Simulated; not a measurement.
# A bilayer of two SiSeS sheets of the 1H type, the upper one turned by 180 degrees about the normal: a line through an energy map

How does the energy of a bilayer of two SiSeS sheets of the 1H type, the upper one turned by 180 degrees about the normal (6 atoms in the cell) vary with slide of the upper layer along the long diagonal of the hexagonal surface cell, from Se6 above S2, at distance between the facing planes of atoms = 3.39 Å?

Computed with an electronic-structure code (DFT PBE+D3(BJ), scalar-relativistic, plane waves, PAW, unless a step's input says otherwise).

17 further runs of the same task are left out: 17 set aside as unsound or not needed.

**1. The system as given**

The structure is trigonal, space group P3m1 (No. 156). Conventional cell: a = 3.301 Å, b = 3.301 Å, c = 23.622 Å, α = 90.00°, β = 90.00°, γ = 120.00°. Around Si (site symmetry 3m) lie 3 S at 2.38 Å and 3 Se at 2.51 Å. S (site symmetry 3m) has 3 Si at 2.38 Å as nearest neighbours. Se (site symmetry 3m) is surrounded by 3 Si at 2.51 Å.

As a file:

```cif
data_structure
_symmetry_space_group_name_H-M 'P 1'
_symmetry_Int_Tables_number 1
_cell_length_a 3.3010
_cell_length_b 3.3010
_cell_length_c 23.6224
_cell_angle_alpha 90.000
_cell_angle_beta 90.000
_cell_angle_gamma 120.000
_cell_volume 222.92
loop_
_atom_site_label
_atom_site_type_symbol
_atom_site_fract_x
_atom_site_fract_y
_atom_site_fract_z
_atom_site_occupancy
Si1 Si 0.00000 0.00000 0.25981 1
S1 S 0.33333 0.66667 0.32009 1
Se1 Se 0.33333 0.66667 0.19050 1
Si2 Si 0.66667 0.33333 0.53291 1
S2 S 0.33333 0.66667 0.59318 1
Se2 Se 0.33333 0.66667 0.46359 1
```

This is the geometry of the first run shown, built on a cell relaxed beforehand with the same method.

**2. Plan of the line**

Atoms count from 1 in the order of the input.

The upper layer of a bilayer is slid along a line and lifted, both layers rigid.

First coordinate, slide of the upper layer along the long diagonal of the hexagonal surface cell, from Se6 above S2: 9 values from 0.00 to 5.08 Å, periodic. Second coordinate, distance between the facing planes of atoms: 6 values from 2.87 to 4.67 Å.

Nothing else is relaxed. Energies count from the two layers apart. Points are written as (first, second).

**3. The run at (0.00 Å, 3.39 Å)**

A dipole layer in the vacuum cancels the field that periodic copies would set up if the slab's two faces differ.

input.yaml reads:

```yaml
crystal:
  lattice:
    - [3.3009977352, 0.0, 0.0]
    - [-1.6504988676, 2.8587478966, 0.0]
    - [0.0, 0.0, 23.6224289082]
  atoms:
    - { symbol: Si, position: [0.0, 0.0, 0.2598145224] }
    - { symbol: S, position: [0.3333333333, 0.6666666667, 0.3200862402] }
    - { symbol: Se, position: [0.3333333333, 0.6666666667, 0.1904969221] }
    - { symbol: Si, position: [0.6666666667, 1.3333333333, 0.5329115218] }
    - { symbol: S, position: [0.3333333333, 0.6666666667, 0.5931832397] }
    - { symbol: Se, position: [0.3333333333, 0.6666666667, 0.4635939216] }
basis:
  ecutwfc: 420
kpoints:
  mp_grid: { grid: [12, 12, 1] }
hamiltonian:
  xc: pbe
  dispersion: d3bj
scf:
  occupations: { method: gaussian, width: 0.1 }
output:
  forces: true
  eigenvalues: true
efield:
  axis: 3
  dipole_correction: true
  ramp_width: 0.04
```

On the command line:

```sh
> dft run input.yaml --threads 1 --pin off --max-ram 3072MiB --backend cpu --events-out ev --progress --plain --runs-dir out
```

Log, shortened:

```text
Warning: RAYON_NUM_THREADS=1 ignored (pool sized by the plan → 1); use --threads N
[...]
Pseudopotentials: kind: paw
Pseudopotential: Si, paw, valence charge 4, recommended cutoff 420 eV (normal), Si.paw
Pseudopotential: S, paw, valence charge 6, recommended cutoff 420 eV (normal), S.paw
Pseudopotential: Se, paw, valence charge 16, recommended cutoff 420 eV (normal), Se.paw
Functional definition: PBE
[...]
Crystal: 6 atoms, lattice volume = 222.918 Å³
Basis set: ecut = 420 eV, 4423 PW (Γ), exchange–correlation on 48×48×320 points (8 copies of the dense FFT grid, shifted against one another)
Bands: 32, of which v1, the nominal top of the filled ones, is band 26 counted from 1 (25 counted from 0)
Symmetry: 6 space group operations
Space group: P3m1 (ITA 156), of the structure as read, at distance tolerance 6.1e-5 Å
k-points: 19 of 144 (time reversal used)
[...]
SCF iter   1: F=—  HF=-14015.564263 eV  |F-HF|=—  |Δ(HF+E_count)|=         —  Δρ=4.10e-3  dr2=6.72e-1  ethr=1.77e-3  p=-0.043 e·Å  D=-3.47e-2 V/Å  ΔV_dip=0.82 eV  dr2_dipole=4.19e-1  V_vac-E_F(+/−)=5.69/4.87 eV  ⟨swp⟩=8.7  Hψ=3168  notcnv=0
[...]
SCF iter   8: F=-14015.540574 eV  HF=-14015.540574 eV  |F-HF|=6.06e-8  |Δ(HF+E_count)|=   1.05e-8  Δρ=3.72e-6  dr2=7.98e-8  ethr=1.92e-10  p=-0.016 e·Å  D=-1.32e-2 V/Å  ΔV_dip=0.31 eV  dr2_dipole=1.71e-10  V_vac-E_F(+/−)=5.40/5.09 eV  ⟨swp⟩=9.8  Hψ=3306  notcnv=0
[...]
SCF converged after 8 iterations
Free energy (F): -14015.540574 eV
[...]
E sigma→0 (E₀):  -14015.534915 eV
Entropy (-TS):   -0.011319 eV (-1.887 meV/atom)
Fermi energy:    1.888147 eV
Dipole field:    D = -0.013168 V/Å  (p = -0.016222 e·Å, saw-weighted, corrected)
Work function:   Φ+ = 5.3987 eV   Φ− = 5.0876 eV
Levels:          The Fermi level and band energies are counted from a zero that moves with the ramp; work functions are not
[...]
--- Forces (eV/Å), atoms counted from 1 ---
  atom   1  Si    -0.00000000    -0.00000000    -0.02516941
  atom   2  S      0.00000000     0.00000000    -0.10761573
  atom   3  Se     0.00000000     0.00000000    -0.03298900
  atom   4  Si     0.00000000     0.00000000     0.00276119
  atom   5  S      0.00000000     0.00000000     0.07014289
  atom   6  Se     0.00000000    -0.00000000     0.09287124
[...]
--- Band table (eV; the first three rows and the last of 19) ---
[...]
```

It took 3 s on 1 thread of AMD EPYC 9R45 (Zen 5), shared host; peak memory 0.5 GiB.

Read from this run: work function 5.40 eV (top face), 5.09 eV (bottom face); dipole along +c -0.016 e·Å per cell.

Energy on the map's scale: −0.229 J/m².

**4. Grid point (0.64 Å, 3.39 Å)**

input.yaml: that of step 3 with these lines changed.

```diff
@@ -9,5 +9,5 @@
     - { symbol: Se, position: [0.3333333333, 0.6666666667, 0.1904969221] }
-    - { symbol: Si, position: [0.6666666667, 1.3333333333, 0.5329115218] }
-    - { symbol: S, position: [0.3333333333, 0.6666666667, 0.5931832397] }
-    - { symbol: Se, position: [0.3333333333, 0.6666666667, 0.4635939216] }
+    - { symbol: Si, position: [0.7777777778, 1.2222222222, 0.5329115218] }
+    - { symbol: S, position: [0.4444444444, 0.5555555556, 0.5931832397] }
+    - { symbol: Se, position: [0.4444444444, 0.5555555556, 0.4635939216] }
 basis:
```

On the command line:

```sh
> dft run input.yaml --threads 1 --pin off --max-ram 3072MiB --backend cpu --events-out ev --progress --plain --runs-dir out
```

Log, shortened:

```text
Warning: RAYON_NUM_THREADS=1 ignored (pool sized by the plan → 1); use --threads N
[...]
Pseudopotentials: kind: paw
Pseudopotential: Si, paw, valence charge 4, recommended cutoff 420 eV (normal), Si.paw
Pseudopotential: S, paw, valence charge 6, recommended cutoff 420 eV (normal), S.paw
Pseudopotential: Se, paw, valence charge 16, recommended cutoff 420 eV (normal), Se.paw
Functional definition: PBE
[...]
Crystal: 6 atoms, lattice volume = 222.918 Å³
Basis set: ecut = 420 eV, 4423 PW (Γ), exchange–correlation on 48×48×320 points (8 copies of the dense FFT grid, shifted against one another)
Bands: 32, of which v1, the nominal top of the filled ones, is band 26 counted from 1 (25 counted from 0)
Symmetry: 2 space group operations
Space group: Cm (ITA 8), of the structure as read, at distance tolerance 6.1e-5 Å
k-points: 43 of 144 (time reversal used)
[...]
SCF converged after 9 iterations
Free energy (F): -14015.570333 eV
[...]
E sigma→0 (E₀):  -14015.563840 eV
Entropy (-TS):   -0.012985 eV (-2.164 meV/atom)
Fermi energy:    1.904792 eV
Dipole field:    D = -0.012557 V/Å  (p = -0.015469 e·Å, saw-weighted, corrected)
Work function:   Φ+ = 5.3666 eV   Φ− = 5.0700 eV
Levels:          The Fermi level and band energies are counted from a zero that moves with the ramp; work functions are not
[...]
--- Forces (eV/Å), atoms counted from 1 ---
  atom   1  Si     0.01016175    -0.00586689    -0.04049440
  atom   2  S     -0.10245988     0.05915524    -0.04182118
  atom   3  Se     0.02495056    -0.01440521     0.01191314
  atom   4  Si    -0.01752800     0.01011980    -0.03784517
  atom   5  S     -0.03095838     0.01787383     0.04142574
  atom   6  Se     0.11583314    -0.06687629     0.06681570
[...]
--- Band table (eV; the first three rows and the last of 43) ---
[...]
```

Wall time 6.4 s (1 thread of AMD EPYC 9R45 (Zen 5), shared host); peak memory 0.57 GiB.

From the log: work function 5.37 eV (top face), 5.07 eV (bottom face); dipole along +c -0.015 e·Å per cell.

On the map this point reads −0.279 J/m².

**5. Point (1.91 Å, 3.39 Å)**

input.yaml: that of step 4 with these lines changed.

```diff
@@ -9,5 +9,5 @@
     - { symbol: Se, position: [0.3333333333, 0.6666666667, 0.1904969221] }
-    - { symbol: Si, position: [0.7777777778, 1.2222222222, 0.5329115218] }
-    - { symbol: S, position: [0.4444444444, 0.5555555556, 0.5931832397] }
-    - { symbol: Se, position: [0.4444444444, 0.5555555556, 0.4635939216] }
+    - { symbol: Si, position: [1.0, 1.0, 0.5329115218] }
+    - { symbol: S, position: [0.6666666667, 0.3333333333, 0.5931832397] }
+    - { symbol: Se, position: [0.6666666667, 0.3333333333, 0.4635939216] }
 basis:
```

On the command line:

```sh
> dft run input.yaml --threads 1 --pin off --max-ram 3072MiB --backend cpu --events-out ev --progress --plain --runs-dir out
```

Log, shortened:

```text
[...]
SCF converged after 8 iterations
Free energy (F): -14015.631444 eV
[...]
E sigma→0 (E₀):  -14015.623912 eV
Entropy (-TS):   -0.015065 eV (-2.511 meV/atom)
Fermi energy:    1.958556 eV
Dipole field:    D = -0.011493 V/Å  (p = -0.014158 e·Å, saw-weighted, corrected)
Work function:   Φ+ = 5.2831 eV   Φ− = 5.0117 eV
Levels:          The Fermi level and band energies are counted from a zero that moves with the ramp; work functions are not
[...]
--- Forces (eV/Å), atoms counted from 1 ---
  atom   1  Si     0.00000000     0.00000000    -0.08913201
  atom   2  S      0.00000000     0.00000000     0.06923669
  atom   3  Se     0.00000000    -0.00000000     0.13350478
  atom   4  Si     0.00000000     0.00000000    -0.13372977
  atom   5  S      0.00000000     0.00000000    -0.03186969
  atom   6  Se     0.00000000     0.00000000     0.05197874
[...]
--- Band table (eV; the first three rows and the last of 19) ---
[...]
```

Run time: 2.8 s. Hardware: 1 thread of AMD EPYC 9R45 (Zen 5), shared host; peak memory 0.51 GiB.

This gives work function 5.28 eV (top face), 5.01 eV (bottom face); dipole along +c -0.014 e·Å per cell.

That is −0.383 J/m² from the zero.

**6. Point (2.54 Å, 3.39 Å)**

input.yaml: that of step 5 with these lines changed.

```diff
@@ -9,5 +9,5 @@
     - { symbol: Se, position: [0.3333333333, 0.6666666667, 0.1904969221] }
-    - { symbol: Si, position: [1.0, 1.0, 0.5329115218] }
-    - { symbol: S, position: [0.6666666667, 0.3333333333, 0.5931832397] }
-    - { symbol: Se, position: [0.6666666667, 0.3333333333, 0.4635939216] }
+    - { symbol: Si, position: [1.1111111111, 0.8888888889, 0.5329115218] }
+    - { symbol: S, position: [0.7777777778, 0.2222222222, 0.5931832397] }
+    - { symbol: Se, position: [0.7777777778, 0.2222222222, 0.4635939216] }
 basis:
```

On the command line:

```sh
> dft run input.yaml --threads 1 --pin off --max-ram 3072MiB --backend cpu --events-out ev --progress --plain --runs-dir out
```

Log, shortened:

```text
[...]
SCF converged after 8 iterations
Free energy (F): -14015.628495 eV
[...]
E sigma→0 (E₀):  -14015.621997 eV
Entropy (-TS):   -0.012995 eV (-2.166 meV/atom)
Fermi energy:    1.944786 eV
Dipole field:    D = -0.011863 V/Å  (p = -0.014615 e·Å, saw-weighted, corrected)
Work function:   Φ+ = 5.3030 eV   Φ− = 5.0227 eV
Levels:          The Fermi level and band energies are counted from a zero that moves with the ramp; work functions are not
[...]
--- Forces (eV/Å), atoms counted from 1 ---
  atom   1  Si     0.00264308    -0.00152598    -0.07661364
  atom   2  S     -0.00655407     0.00378400     0.07100398
  atom   3  Se     0.00413317    -0.00238629     0.10844137
  atom   4  Si    -0.00160860     0.00092873    -0.11603075
  atom   5  S     -0.00959534     0.00553987    -0.01688544
  atom   6  Se     0.01098129    -0.00634005     0.03007946
[...]
--- Band table (eV; the first three rows and the last of 43) ---
[...]
```

Wall time 6 s (1 thread of AMD EPYC 9R45 (Zen 5), shared host); peak memory 0.6 GiB.

Read from this run: work function 5.30 eV (top face), 5.02 eV (bottom face); dipole along +c -0.015 e·Å per cell.

That is −0.378 J/m² from the zero.

**7. Grid point (3.18 Å, 3.39 Å)**

input.yaml: that of step 6 with these lines changed.

```diff
@@ -9,5 +9,5 @@
     - { symbol: Se, position: [0.3333333333, 0.6666666667, 0.1904969221] }
-    - { symbol: Si, position: [1.1111111111, 0.8888888889, 0.5329115218] }
-    - { symbol: S, position: [0.7777777778, 0.2222222222, 0.5931832397] }
-    - { symbol: Se, position: [0.7777777778, 0.2222222222, 0.4635939216] }
+    - { symbol: Si, position: [1.2222222222, 0.7777777778, 0.5329115218] }
+    - { symbol: S, position: [0.8888888889, 0.1111111111, 0.5931832397] }
+    - { symbol: Se, position: [0.8888888889, 0.1111111111, 0.4635939216] }
 basis:
@@ -24,2 +24,6 @@
   eigenvalues: true
+  write_density: true
+  write_potential: true
+  elf: true
+  volumetric_format: npy
 efield:
```

On the command line:

```sh
> dft run input.yaml --threads 1 --pin off --max-ram 3072MiB --backend cpu --events-out ev --progress --plain --runs-dir out
```

Log, shortened:

```text
[...]
WARN: The input density's exchange-correlation potential varies sharply where the density is thin. Do not read a vacuum level from v_tot or v_xc, or from such a field of the output density. On a cell that repeats whose density bears no net charge and no dipole along the vacuum's axis use [...]
SCF converged after 8 iterations
Free energy (F): -14015.635947 eV
[...]
E sigma→0 (E₀):  -14015.630105 eV
Entropy (-TS):   -0.011684 eV (-1.947 meV/atom)
Fermi energy:    1.929372 eV
Dipole field:    D = -0.012263 V/Å  (p = -0.015107 e·Å, saw-weighted, corrected)
Work function:   Φ+ = 5.3237 eV   Φ− = 5.0340 eV
Levels:          The Fermi level and band energies are counted from a zero that moves with the ramp; work functions are not
[...]
--- Forces (eV/Å), atoms counted from 1 ---
  atom   1  Si     0.00344655    -0.00198986    -0.06167275
  atom   2  S     -0.03384281     0.01953915     0.09630911
  atom   3  Se     0.01167878    -0.00674274     0.08239191
  atom   4  Si    -0.00483251     0.00279005    -0.09121265
  atom   5  S     -0.01564829     0.00903454    -0.00533254
  atom   6  Se     0.03919940    -0.02263179    -0.02049366
[...]
--- Band table (eV; the first three rows and the last of 43) ---
[...]
```

Wall time 8.5 s (1 thread of AMD EPYC 9R45 (Zen 5), shared host); peak memory 0.6 GiB.

Read from this run: work function 5.32 eV (top face), 5.03 eV (bottom face); dipole along +c -0.015 e·Å per cell.

The maps below are laid out on this run's own conventional cell (a, b, c = 5.717, 3.301, 23.622 Å).

Density in a lattice plane of the grid's cell (edges 5.72 and 23.62 Å, at 0.000 of the third edge), which holds Si and S and Se.

Values in e/Å³, 12 rows by 6 columns:
```
0.00 0.00 0.00 0.00 0.00 0.00
0.00 0.00 0.00 0.00 0.00 0.00
0.00 0.00 0.00 0.00 0.00 0.00
0.02 0.00 0.01 0.00 0.01 0.03
1.15 0.21 0.19 0.07 0.19 0.90
0.59 0.38 0.32 0.09 0.15 0.68
0.21 0.03 0.03 0.03 0.05 0.33
0.06 0.47 0.80 0.44 0.04 0.09
0.10 0.36 0.21 0.16 0.06 0.24
0.05 0.36 3.93 0.36 0.05 0.08
0.00 0.00 0.01 0.00 0.00 0.00
0.00 0.00 0.00 0.00 0.00 0.00
```
Columns run along the first of these edges and rows up along the second, over one cell in 6 and 12 even steps from the bottom left corner. Atoms in the plane (fractional): Si at (0.00, 0.26), S at (0.33, 0.32), Se at (0.33, 0.19), Si at (0.22, 0.53), S at (0.89, 0.59), Se at (0.89, 0.46).

ELF in the same plane.

Values, 12 rows by 6 columns:
```
0.00 0.00 0.00 0.00 0.00 0.00
0.00 0.00 0.00 0.00 0.00 0.00
0.00 0.00 0.00 0.00 0.00 0.00
0.54 0.01 0.01 0.01 0.05 0.69
0.85 0.32 0.23 0.05 0.42 0.35
0.74 0.61 0.58 0.08 0.30 0.67
0.81 0.03 0.03 0.03 0.23 0.85
0.04 0.80 0.38 0.78 0.03 0.06
0.33 0.60 0.13 0.17 0.04 0.44
0.03 0.75 0.76 0.76 0.04 0.08
0.00 0.02 0.14 0.02 0.00 0.00
0.00 0.00 0.00 0.00 0.00 0.00
```
Columns run along the first of these edges and rows up along the second, over one cell in 6 and 12 even steps from the bottom left corner. Atoms in the plane (fractional): Si at (0.00, 0.26), S at (0.33, 0.32), Se at (0.33, 0.19), Si at (0.22, 0.53), S at (0.89, 0.59), Se at (0.89, 0.46).

Both are smooth fields of the valence electrons: close to the nuclei they are not physical.

Outside the cores ELF peaks at 0.95 beside S, off the lines to its neighbours, 1.0 Å from S; 0.89 on the S–Si line, 0.9 Å from S; 0.88 beside Se, off the lines to its neighbours, 1.0 Å from Se.

On the map this point reads −0.391 J/m².

(Continued in part 2 of 2.)
